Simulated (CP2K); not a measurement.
# C2H3AlFN (SMILES [CH3][Al]([F])[C]#N): GFN1-xTB

Aim: the energy change on altering one bond length of C2H3AlFN at GFN1-xTB, from 2 runs. 

The results are computed with CP2K 2026.2.

4 further runs of the same task are left out: 4 set aside as unsound or not needed.

## 1. The structure to begin with

C2H3AlFN has 8 atoms, charge 0, and is taken as a singlet. SMILES: `[CH3][Al]([F])[C]#N`. Geometry: relaxed at PBE0-D4/def2-TZVP.

Bond lengths: C1–Al2 1.922 Å, Al2–F3 1.642 Å, Al2–C4 1.932 Å, C4–N5 1.154 Å, C1–H6 1.094 Å, C1–H7 1.094 Å, C1–H8 1.092 Å. Angles: C1–Al2–F3 122.9°, C1–Al2–C4 123.0°, F3–Al2–C4 114.1°, Al2–C4–N5 177.1°, Al2–C1–H6 110.8°, Al2–C1–H7 110.8°, Al2–C1–H8 111.7°, H6–C1–H7 106.8°, H6–C1–H8 108.2°, H7–C1–H8 108.2°.

## 2. A single-point energy at GFN1-xTB

Input file qs.inp:

```
&GLOBAL
  PROJECT_NAME qs
  RUN_TYPE ENERGY
  PRINT_LEVEL MEDIUM
&END GLOBAL
&FORCE_EVAL
  METHOD Quickstep
  &DFT
    &QS
      METHOD XTB
      EPS_DEFAULT 1.0E-10
      &XTB
        GFN_TYPE TBLITE
        &TBLITE
          METHOD GFN1
        &END TBLITE
        CHECK_ATOMIC_CHARGES F
      &END XTB
    &END QS
    &POISSON
      PERIODIC NONE
      POISSON_SOLVER ANALYTIC
    &END POISSON
    &SCF
      SCF_GUESS ATOMIC
      EPS_SCF 1.0E-07
      MAX_SCF 150
      ADDED_MOS 2
      &DIAGONALIZATION
        ALGORITHM STANDARD
      &END DIAGONALIZATION
      &MIXING
        METHOD DIRECT_P_MIXING
        ALPHA 0.4
      &END MIXING
      &SMEAR ON
        METHOD FERMI_DIRAC
        ELECTRONIC_TEMPERATURE [K] 300
      &END SMEAR
    &END SCF
    &PRINT
      &MOMENTS
        PERIODIC F
        REFERENCE COM
        MAX_MOMENT 1
      &END MOMENTS
      &MO ON
        ENERGIES T
        OCCUPATION_NUMBERS T
        NDIGITS 6
        &EACH
          QS_SCF 0
        &END EACH
        ADD_LAST NUMERIC
      &END MO
      &HIRSHFELD OFF
      &END HIRSHFELD
    &END PRINT
  &END DFT
  &SUBSYS
    &CELL
      ABC 14 14.4 13.6
      PERIODIC NONE
    &END CELL
    &COORD
      C      5.933900     6.029950     7.529700
      Al     7.463800     6.832350     6.686800
      F      8.979500     6.214650     6.813700
      C      7.354000     8.436150     5.615600
      N      7.230100     9.395050     4.986500
      H      5.788100     5.004950     7.176500
      H      6.070900     5.974650     8.613500
      H      5.020500     6.593650     7.328900
    &END COORD
  &END SUBSYS
&END FORCE_EVAL
```

On the command line:

```sh
$ OMP_NUM_THREADS=1 cp2k.psmp qs.inp > qs.out
```

Output:

```text
CP2K| version string:                                       CP2K version 2026.2
[...]
 GLOBAL| Method name                                                        CP2K
[...]
 GLOBAL| Run type                                                         ENERGY
[...]
                             - Atoms:                                          8
[...]
                             - Spherical basis functions:                     31
[...]
 Number of electrons:                                                         26
[...]
  *** SCF run converged in    14 steps ***
[...]
  Fermi energy:                                                -0.29266524713187
[...]
 TB_DIPOLE| Moment [Debye]         -2.67899011      -1.50978621       1.54740029
 TB_DIPOLE| Derivative [a.u.]       0.00000000       0.00000000       0.00000000
[...]
 ENERGY| Total FORCE_EVAL ( QS ) energy [hartree]            -15.484143410847647
[...]
```

Wall time 0.26 s (1 thread of Arm Neoverse V1, shared host).

## 3. The distorted shape, same level

Input file calc.inp:

```
&GLOBAL
  PROJECT_NAME calc
  RUN_TYPE ENERGY
  PRINT_LEVEL MEDIUM
&END GLOBAL
&FORCE_EVAL
  METHOD QS
  &DFT
    &QS
      METHOD XTB
      EPS_DEFAULT 1.0E-10
      &XTB
        GFN_TYPE TBLITE
        &TBLITE
          METHOD GFN1
        &END TBLITE
        CHECK_ATOMIC_CHARGES F
      &END XTB
    &END QS
    &POISSON
      PERIODIC NONE
      POISSON_SOLVER ANALYTIC
    &END POISSON
    &SCF
      SCF_GUESS ATOMIC
      EPS_SCF 1.0E-07
      MAX_SCF 150
      ADDED_MOS 2
      &DIAGONALIZATION
        ALGORITHM STANDARD
      &END DIAGONALIZATION
      &MIXING
        METHOD DIRECT_P_MIXING
        ALPHA 0.4
      &END MIXING
      &SMEAR ON
        METHOD FERMI_DIRAC
        ELECTRONIC_TEMPERATURE [K] 300
      &END SMEAR
    &END SCF
    &PRINT
      &MOMENTS
        PERIODIC F
        REFERENCE COM
        MAX_MOMENT 1
      &END MOMENTS
      &MO ON
        ENERGIES T
        OCCUPATION_NUMBERS T
        NDIGITS 6
        &EACH
          QS_SCF 0
        &END EACH
        ADD_LAST NUMERIC
      &END MO
      &HIRSHFELD OFF
      &END HIRSHFELD
    &END PRINT
  &END DFT
  &SUBSYS
    &CELL
      ABC 14 14.4 14
      PERIODIC NONE
    &END CELL
    &COORD
      C      5.933900     6.029950     7.540016
      Al     7.463800     6.832350     6.697116
      F      8.979500     6.214650     6.824016
      C      7.354000     8.436150     5.625916
      N      7.230100     9.395050     4.996816
      H      5.788100     5.004950     7.186816
      H      6.118855     5.955293     9.003184
      H      5.020500     6.593650     7.339216
    &END COORD
  &END SUBSYS
&END FORCE_EVAL
```

On the command line:

```sh
$ OMP_NUM_THREADS=1 cp2k.psmp -i calc.inp > calc.out 2>&1
```

Output:

```text
CP2K| version string:                                       CP2K version 2026.2
[...]
 GLOBAL| Method name                                                        CP2K
[...]
 GLOBAL| Run type                                                         ENERGY
[...]
                             - Atoms:                                          8
[...]
                             - Spherical basis functions:                     31
[...]
 Number of electrons:                                                         26
[...]
  *** SCF run converged in    14 steps ***
[...]
  Fermi energy:                                                -0.29584231081236
[...]
 TB_DIPOLE| Moment [Debye]         -2.77856166      -1.54586499       1.57382299
 TB_DIPOLE| Derivative [a.u.]       0.00000000       0.00000000       0.00000000
[...]
 ENERGY| Total FORCE_EVAL ( QS ) energy [hartree]            -15.441989419009218
[...]
```

Run time: 0.28 s. Hardware: 1 thread of Arm Neoverse V1, shared host.

## 4. What came out

At GFN1-xTB:

```
                                                         quantity         value
                                        first shape: total energy  -15.48414 Eh
           first shape: dipole moment (from atomic charges alone)        3.44 D
                                         first shape: HOMO energy     -12.25 eV
                                         first shape: LUMO energy      -7.07 eV
                                       first shape: HOMO–LUMO gap       5.18 eV
                                    distorted shape: total energy  -15.44199 Eh
       distorted shape: dipole moment (from atomic charges alone)        3.55 D
                                     distorted shape: HOMO energy     -12.28 eV
                                     distorted shape: LUMO energy      -7.15 eV
                                   distorted shape: HOMO–LUMO gap       5.12 eV
energy change with the C1–H7 bond stretched from 1.094 to 1.477 Å      1.147 eV
```

In words: With the C1–H7 bond stretched from 1.094 to 1.477 Å the energy rises by 1.15 eV (26 kcal/mol). The first shape isn't relaxed at this level, so the change isn't measured from a minimum. The dipole (first shape) comes from point charges on the atoms alone, without atomic dipoles, so it is partial. The dipole (distorted shape) comes from point charges on the atoms alone, without atomic dipoles, so it is partial.
